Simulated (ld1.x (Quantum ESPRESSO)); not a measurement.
# At: generating and testing an ultrasoft potential, part 2 of 2

Aim: build the potential from the settings below, then test how well it stands in for the atom: other configurations, scattering, ghost states and the plane-wave cutoff that it needs.

ld1.x (Quantum ESPRESSO) 7.5; PBE, scalar-relativistic. Step numbers count through all parts.

## (3) Transferability test

Contents of At.test.in:

```
 &input
   title='At', zed=85., rel=1, dft='PBE', iswitch=2,
   config='[Xe] 4f14 5d10 6s2 6p5'
 /
 &test
   file_pseudo='At.UPF', nconf=8,
   configts(1)='5s2 5p6 5d10 6s2 6p5',
   configts(2)='5s2 5p6 5d10 6s2 6p4',
   configts(3)='5s2 5p6 5d10 6s2 6p3',
   configts(4)='5s2 5p6 5d10 6s2 6p2',
   configts(5)='5s2 5p6 5d10 6s2 6p1',
   configts(6)='5s1 5p6 5d10 6s2 6p5',
   configts(7)='5s2 5p5 5d10 6s2 6p5',
   configts(8)='5s2 5p6 5d9 6s2 6p6'
 /
```

Started as:

```
$ ld1.x < At.test.in > At.test.out
```

At.test.out, the pseudopotential blocks, each with the warnings that came before it:

```text
     ---------------------- Testing the pseudopotential ----------------------

     At
     scalar relativistic calculation

     atomic number is 85.00   valence charge is 25.00
     dft =PBE   lsd =0 sic =0 latt =0  beta=0.20 tr2=1.0E-14
     mesh =1285 r(mesh) = 100.21809 xmin = -7.00 dx = 0.01250

     n l     nl             e AE (Ry)        e PS (Ry)    De AE-PS (Ry)
     1 0     5S   1( 2.00)      -13.70930      -13.70836       -0.00094
     2 1     5P   1( 6.00)       -8.58671       -8.58630       -0.00041
     3 2     5D   1(10.00)       -2.91229       -2.91194       -0.00035
     2 0     6S   1( 2.00)       -1.42396       -1.42387       -0.00009
     3 1     6P   1( 5.00)       -0.49001       -0.48995       -0.00006

     eps = 2.9E-15  iter = 13

     Etot =  -45735.860677 Ry,  -22867.930339 Ha, -622268.085088 eV
     Etotps =  -526.772678 Ry,    -263.386339 Ha,   -7167.107397 eV

     Ekin =     147.774561 Ry,      73.887281 Ha,    2010.575334 eV
     Encl =   -1067.662497 Ry,    -533.831249 Ha,  -14526.288300 eV
     Ehrt =     425.107495 Ry,     212.553748 Ha,    5783.882128 eV
     Ecxc =     -38.707145 Ry,     -19.353572 Ha,    -526.637530 eV
     Epseu=       6.714908 Ry,       3.357454 Ha,      91.360972 eV

     ---------------------- End of pseudopotential test ----------------------

     ---------------------- Testing the pseudopotential ----------------------

     At
     scalar relativistic calculation

     atomic number is 85.00   valence charge is 25.00
     dft =PBE   lsd =0 sic =0 latt =0  beta=0.20 tr2=1.0E-14
     mesh =1285 r(mesh) = 100.21809 xmin = -7.00 dx = 0.01250

     n l     nl             e AE (Ry)        e PS (Ry)    De AE-PS (Ry)
     1 0     5S   1( 2.00)      -14.37107      -14.37133        0.00026
     2 1     5P   1( 6.00)       -9.24800       -9.24726       -0.00074
     3 2     5D   1(10.00)       -3.57084       -3.57042       -0.00042
     2 0     6S   1( 2.00)       -2.04817       -2.04809       -0.00008
     3 1     6P   1( 4.00)       -1.06332       -1.06324       -0.00008

     eps = 2.5E-15  iter = 13

     Etot =  -45735.090097 Ry,  -22867.545049 Ha, -622257.600817 eV
     Etotps =  -526.001787 Ry,    -263.000893 Ha,   -7156.618894 eV
     dEtot_ae =       0.770580 Ry
     dEtot_ps =       0.770891 Ry,   Delta E=      -0.000311 Ry

     Ekin =     146.380500 Ry,      73.190250 Ha,    1991.608159 eV
     Encl =   -1051.108527 Ry,    -525.554264 Ha,  -14301.060059 eV
     Ehrt =     409.235298 Ry,     204.617649 Ha,    5567.929883 eV
     Ecxc =     -38.154459 Ry,     -19.077230 Ha,    -519.117866 eV
     Epseu=       7.645402 Ry,       3.822701 Ha,     104.020988 eV

     ---------------------- End of pseudopotential test ----------------------

     ---------------------- Testing the pseudopotential ----------------------

     At
     scalar relativistic calculation

     atomic number is 85.00   valence charge is 25.00
     dft =PBE   lsd =0 sic =0 latt =0  beta=0.20 tr2=1.0E-14
     mesh =1285 r(mesh) = 100.21809 xmin = -7.00 dx = 0.01250

     n l     nl             e AE (Ry)        e PS (Ry)    De AE-PS (Ry)
     1 0     5S   1( 2.00)      -15.11756      -15.12025        0.00268
     2 1     5P   1( 6.00)       -9.99336       -9.99198       -0.00139
     3 2     5D   1(10.00)       -4.31089       -4.31039       -0.00051
     2 0     6S   1( 2.00)       -2.73701       -2.73700       -0.00002
     3 1     6P   1( 3.00)       -1.69580       -1.69574       -0.00006

     eps = 6.4E-15  iter = 17

     Etot =  -45733.715500 Ry,  -22866.857750 Ha, -622238.898465 eV
     Etotps =  -524.626569 Ry,    -262.313285 Ha,   -7137.908107 eV
     dEtot_ae =       2.145177 Ry
     dEtot_ps =       2.146108 Ry,   Delta E=      -0.000931 Ry

     Ekin =     143.801483 Ry,      71.900742 Ha,    1956.518851 eV
     Encl =   -1032.424591 Ry,    -516.212295 Ha,  -14046.852155 eV
     Ehrt =     392.083960 Ry,     196.041980 Ha,    5334.574043 eV
     Ecxc =     -37.525574 Ry,     -18.762787 Ha,    -510.561445 eV
     Epseu=       9.438152 Ry,       4.719076 Ha,     128.412598 eV

     ---------------------- End of pseudopotential test ----------------------

     ---------------------- Testing the pseudopotential ----------------------

     At
     scalar relativistic calculation

     atomic number is 85.00   valence charge is 25.00
     dft =PBE   lsd =0 sic =0 latt =0  beta=0.20 tr2=1.0E-14
     mesh =1285 r(mesh) = 100.21809 xmin = -7.00 dx = 0.01250

     n l     nl             e AE (Ry)        e PS (Ry)    De AE-PS (Ry)
     1 0     5S   1( 2.00)      -15.93332      -15.93978        0.00645  !
     2 1     5P   1( 6.00)      -10.80721      -10.80484       -0.00237
     3 2     5D   1(10.00)       -5.11648       -5.11588       -0.00060
     2 0     6S   1( 2.00)       -3.47531       -3.47544        0.00013
     3 1     6P   1( 2.00)       -2.37418       -2.37420        0.00002

     eps = 7.0E-15  iter = 17

     Etot =  -45731.684975 Ry,  -22865.842487 Ha, -622211.271761 eV
     Etotps =  -522.595020 Ry,    -261.297510 Ha,   -7110.267469 eV
     dEtot_ae =       4.175703 Ry
     dEtot_ps =       4.177658 Ry,   Delta E=      -0.001955 Ry

     Ekin =     139.889034 Ry,      69.944517 Ha,    1903.287262 eV
     Encl =   -1011.994981 Ry,    -505.997491 Ha,  -13768.893157 eV
     Ehrt =     374.128259 Ry,     187.064130 Ha,    5090.274283 eV
     Ecxc =     -36.846069 Ry,     -18.423035 Ha,    -501.316308 eV
     Epseu=      12.228738 Ry,       6.114369 Ha,     166.380451 eV

     ---------------------- End of pseudopotential test ----------------------

     ---------------------- Testing the pseudopotential ----------------------

     At
     scalar relativistic calculation

     atomic number is 85.00   valence charge is 25.00
     dft =PBE   lsd =0 sic =0 latt =0  beta=0.20 tr2=1.0E-14
     mesh =1285 r(mesh) = 100.21809 xmin = -7.00 dx = 0.01250

     n l     nl             e AE (Ry)        e PS (Ry)    De AE-PS (Ry)
     1 0     5S   1( 2.00)      -16.80891      -16.82054        0.01163  !
     2 1     5P   1( 6.00)      -11.67994      -11.67623       -0.00371
     3 2     5D   1(10.00)       -5.97766       -5.97695       -0.00070
     2 0     6S   1( 2.00)       -4.25365       -4.25404        0.00039
     3 1     6P   1( 1.00)       -3.09022       -3.09039        0.00017

     eps = 8.8E-15  iter = 17

     Etot =  -45728.957083 Ry,  -22864.478542 Ha, -622174.156906 eV
     Etotps =  -519.865621 Ry,    -259.932811 Ha,   -7073.132107 eV
     dEtot_ae =       6.903594 Ry
     dEtot_ps =       6.907056 Ry,   Delta E=      -0.003462 Ry

     Ekin =     134.493304 Ry,      67.246652 Ha,    1829.874623 eV
     Encl =    -990.053973 Ry,    -495.026986 Ha,  -13470.370526 eV
     Ehrt =     355.675054 Ry,     177.837527 Ha,    4839.205637 eV
     Ecxc =     -36.135319 Ry,     -18.067660 Ha,    -491.646062 eV
     Epseu=      16.155312 Ry,       8.077656 Ha,     219.804221 eV

     ---------------------- End of pseudopotential test ----------------------

     Warning: n=1, l=0 expected 0 nodes, found 1
     ---------------------- Testing the pseudopotential ----------------------

     At
     scalar relativistic calculation

     atomic number is 85.00   valence charge is 25.00
     dft =PBE   lsd =0 sic =0 latt =0  beta=0.20 tr2=1.0E-14
     mesh =1285 r(mesh) = 100.21809 xmin = -7.00 dx = 0.01250

     n l     nl             e AE (Ry)        e PS (Ry)    De AE-PS (Ry)
     1 0     5S   1( 1.00)      -15.02310      -15.09845        0.07535  !
     2 1     5P   1( 6.00)       -9.83297       -9.83232       -0.00065
     3 2     5D   1(10.00)       -4.03289       -4.02939       -0.00349
     2 0     6S   1( 2.00)       -2.22356       -2.23364        0.01008  !
     3 1     6P   1( 5.00)       -1.16335       -1.16433        0.00097

     eps = 3.0E-15  iter = 21

     Etot =  -45721.517753 Ry,  -22860.758876 Ha, -622072.939661 eV
     Etotps =  -512.360968 Ry,    -256.180484 Ha,   -6971.026105 eV
     dEtot_ae =      14.342924 Ry
     dEtot_ps =      14.411709 Ry,   Delta E=      -0.068785 Ry

     Ekin =     173.837038 Ry,      86.918519 Ha,    2365.173399 eV
     Encl =   -1032.851471 Ry,    -516.425736 Ha,  -14052.660161 eV
     Ehrt =     398.899893 Ry,     199.449946 Ha,    5427.309527 eV
     Ecxc =     -36.806185 Ry,     -18.403092 Ha,    -500.773652 eV
     Epseu=     -15.440244 Ry,      -7.720122 Ha,    -210.075218 eV

     ---------------------- End of pseudopotential test ----------------------

     ---------------------- Testing the pseudopotential ----------------------

     At
     scalar relativistic calculation

     atomic number is 85.00   valence charge is 25.00
     dft =PBE   lsd =0 sic =0 latt =0  beta=0.20 tr2=1.0E-14
     mesh =1285 r(mesh) = 100.21809 xmin = -7.00 dx = 0.01250

     n l     nl             e AE (Ry)        e PS (Ry)    De AE-PS (Ry)
     1 0     5S   1( 2.00)      -14.95482      -14.90562       -0.04920  !
     2 1     5P   1( 5.00)       -9.77967       -9.78563        0.00596  !
     3 2     5D   1(10.00)       -4.00046       -4.00132        0.00086
     2 0     6S   1( 2.00)       -2.22052       -2.21752       -0.00299
     3 1     6P   1( 5.00)       -1.16237       -1.16166       -0.00070

     eps = 8.7E-15  iter = 20

     Etot =  -45726.699015 Ry,  -22863.349508 Ha, -622143.434332 eV
     Etotps =  -517.597715 Ry,    -258.798858 Ha,   -7042.275677 eV
     dEtot_ae =       9.161662 Ry
     dEtot_ps =       9.174962 Ry,   Delta E=      -0.013301 Ry

     Ekin =     153.793228 Ry,      76.896614 Ha,    2092.463463 eV
     Encl =   -1035.841927 Ry,    -517.920963 Ha,  -14093.347377 eV
     Ehrt =     399.873113 Ry,     199.936556 Ha,    5440.550858 eV
     Ecxc =     -37.493836 Ry,     -18.746918 Ha,    -510.129633 eV
     Epseu=       2.071707 Ry,       1.035854 Ha,      28.187012 eV

     ---------------------- End of pseudopotential test ----------------------

     ---------------------- Testing the pseudopotential ----------------------

     At
     scalar relativistic calculation

     atomic number is 85.00   valence charge is 25.00
     dft =PBE   lsd =0 sic =0 latt =0  beta=0.20 tr2=1.0E-14
     mesh =1285 r(mesh) = 100.21809 xmin = -7.00 dx = 0.01250

     n l     nl             e AE (Ry)        e PS (Ry)    De AE-PS (Ry)
     1 0     5S   1( 2.00)      -14.14555      -14.13768       -0.00787  !
     2 1     5P   1( 6.00)       -8.99232       -8.99368        0.00136
     3 2     5D   1( 9.00)       -3.24909       -3.24899       -0.00011
     2 0     6S   1( 2.00)       -1.56272       -1.56234       -0.00038
     3 1     6P   1( 6.00)       -0.56167       -0.56155       -0.00011

     eps = 9.1E-15  iter = 21

     Etot =  -45733.306844 Ry,  -22866.653422 Ha, -622233.338416 eV
     Etotps =  -524.217725 Ry,    -262.108863 Ha,   -7132.345501 eV
     dEtot_ae =       2.553833 Ry
     dEtot_ps =       2.554952 Ry,   Delta E=      -0.001119 Ry

     Ekin =     159.179042 Ry,      79.589521 Ha,    2165.741204 eV
     Encl =   -1056.368504 Ry,    -528.184252 Ha,  -14372.625688 eV
     Ehrt =     417.728757 Ry,     208.864378 Ha,    5683.489273 eV
     Ecxc =     -38.056853 Ry,     -19.028427 Ha,    -517.789867 eV
     Epseu=      -6.700167 Ry,      -3.350084 Ha,     -91.160422 eV

     ---------------------- End of pseudopotential test ----------------------
```

The tests as a table, with energies relative to 5s2 5p6 5d10 6s2 6p5. A star marks tests that logged a warning.

| valence configuration | charge | ΔE all-electron (eV) | error AE − PS (meV) |
| --- | --- | --- | --- |
| 5s2 5p6 5d10 6s2 6p4 | +1 | 10.484 | -4.2 |
| 5s2 5p6 5d10 6s2 6p3 | +2 | 29.187 | -13 |
| 5s2 5p6 5d10 6s2 6p2 | +3 | 56.813 | -27 |
| 5s2 5p6 5d10 6s2 6p1 | +4 | 93.928 | -47 |
| 5s1 5p6 5d10 6s2 6p5 * | +1 | 195.145 | -936 |
| 5s2 5p5 5d10 6s2 6p5 | +1 | 124.651 | -181 |
| 5s2 5p6 5d9 6s2 6p6 | 0 | 34.747 | -15 |

## (4) Scattering by logarithmic derivatives

Taken from the files of the generation run. The phase is arctan(r·u′/u) with u = r·R, unwrapped, with energies in Ry. A pole is an energy at which the radial function vanishes at the test radius. The pseudo phase is shifted by a multiple of π to meet the all-electron one at the reference energy. Levels narrower than the energy grid can be missing from the poles. Left out: p, where the overlap operator is not positive , so their phases aren't trusted. The last column is the largest difference on the grid between −1 and +1 Ry.

```tsv
channel	radius (bohr)	reference (Ry)	poles AE	poles PS	window around the reference with phases within 0.05 rad (Ry)	largest difference near zero (rad)
s	1.99	-1.42	-13.68, 2.11	-13.68, 2.10	above -13.7	0.000
d	1.99	-2.91	-2.47	-2.47	below 1.8	0.008
```

Phases (rad) along the scan:

| E (Ry) | d AE | d PS | s AE | s PS |
| --- | --- | --- | --- | --- |
| -16.00 | 1.441 | 1.441 | 1.431 | 1.431 |
| -15.04 | 1.437 | 1.437 | 1.425 | 1.425 |
| -14.08 | 1.432 | 1.432 | 1.407 | 1.407 |
| -13.12 | 1.426 | 1.426 | -1.717 | -1.717 |
| -12.16 | 1.420 | 1.420 | -1.730 | -1.730 |
| -11.20 | 1.413 | 1.413 | -1.740 | -1.740 |
| -10.24 | 1.405 | 1.404 | -1.752 | -1.752 |
| -9.28 | 1.394 | 1.394 | -1.765 | -1.765 |
| -8.32 | 1.382 | 1.382 | -1.782 | -1.782 |
| -7.36 | 1.366 | 1.365 | -1.804 | -1.804 |
| -6.40 | 1.343 | 1.343 | -1.833 | -1.833 |
| -5.44 | 1.308 | 1.308 | -1.876 | -1.876 |
| -4.48 | 1.234 | 1.234 | -1.946 | -1.946 |
| -3.52 | 0.835 | 0.835 | -2.084 | -2.084 |
| -2.56 | -1.538 | -1.538 | -2.458 | -2.458 |
| -1.60 | -1.727 | -1.727 | -3.596 | -3.596 |
| -0.64 | -1.812 | -1.813 | -4.329 | -4.329 |
| 0.32 | -1.900 | -1.904 | -4.553 | -4.553 |
| 1.28 | -2.038 | -2.055 | -4.657 | -4.657 |
| 2.24 | -2.336 | -2.438 | -4.720 | -4.720 |
| 3.20 | -3.148 | -3.602 | -4.768 | -4.768 |
| 4.16 | -4.041 | -4.365 | -4.811 | -4.812 |

## (5) Plane-wave convergence, by spherical Bessel functions

This step uses the generator's waves and projectors in a separate script. Basis: spherical Bessel functions vanishing at 20 bohr, q² up to the cutoff; potential fixed at the reference.

No cutoffs are read. The overlap operator is not positive in p (lowest eigenvalue -0.148), so the test is not defined there. The ghost test is not conclusive.

## (6) Summary of results

This closing draws on all 2 parts.

| quantity | value |
| --- | --- |
| cutoffs | not determined |
| bound ghosts | not determined |
| largest miss of a reference level | 13 meV (5s) |
| largest test error (AE − PS) | -936 meV, for 5s1 5p6 5d10 6s2 6p5 (this test logged a warning) |
| largest phase difference near zero energy, channels read | 0.008 rad |
| lowest eigenvalue of the overlap (Bessel basis) | -0.148 (p) |
| density cutoff estimated by the generator | 2753 Ry |

What this shows: The overlap operator is not positive definite in p, so a plane-wave run would break down once the basis is large enough. By total energies transferability is poor: the largest error is 936 meV on 195.1 eV, for 5s1 5p6 5d10 6s2 6p5. That test lies far up in energy; among those under 40 eV, nearer to bonding, the largest error is 15 meV. No cutoffs are read. Ghosts could not be judged. Near zero energy the phases of the channels with partial waves that could be evaluated agree within 0.008 rad. All of this concerns the isolated atom, not yet a solid.

Time and hardware: the calculation behind this took 2.4 s (wall time) on one thread of Arm Neoverse V2. The machine was shared with other jobs.
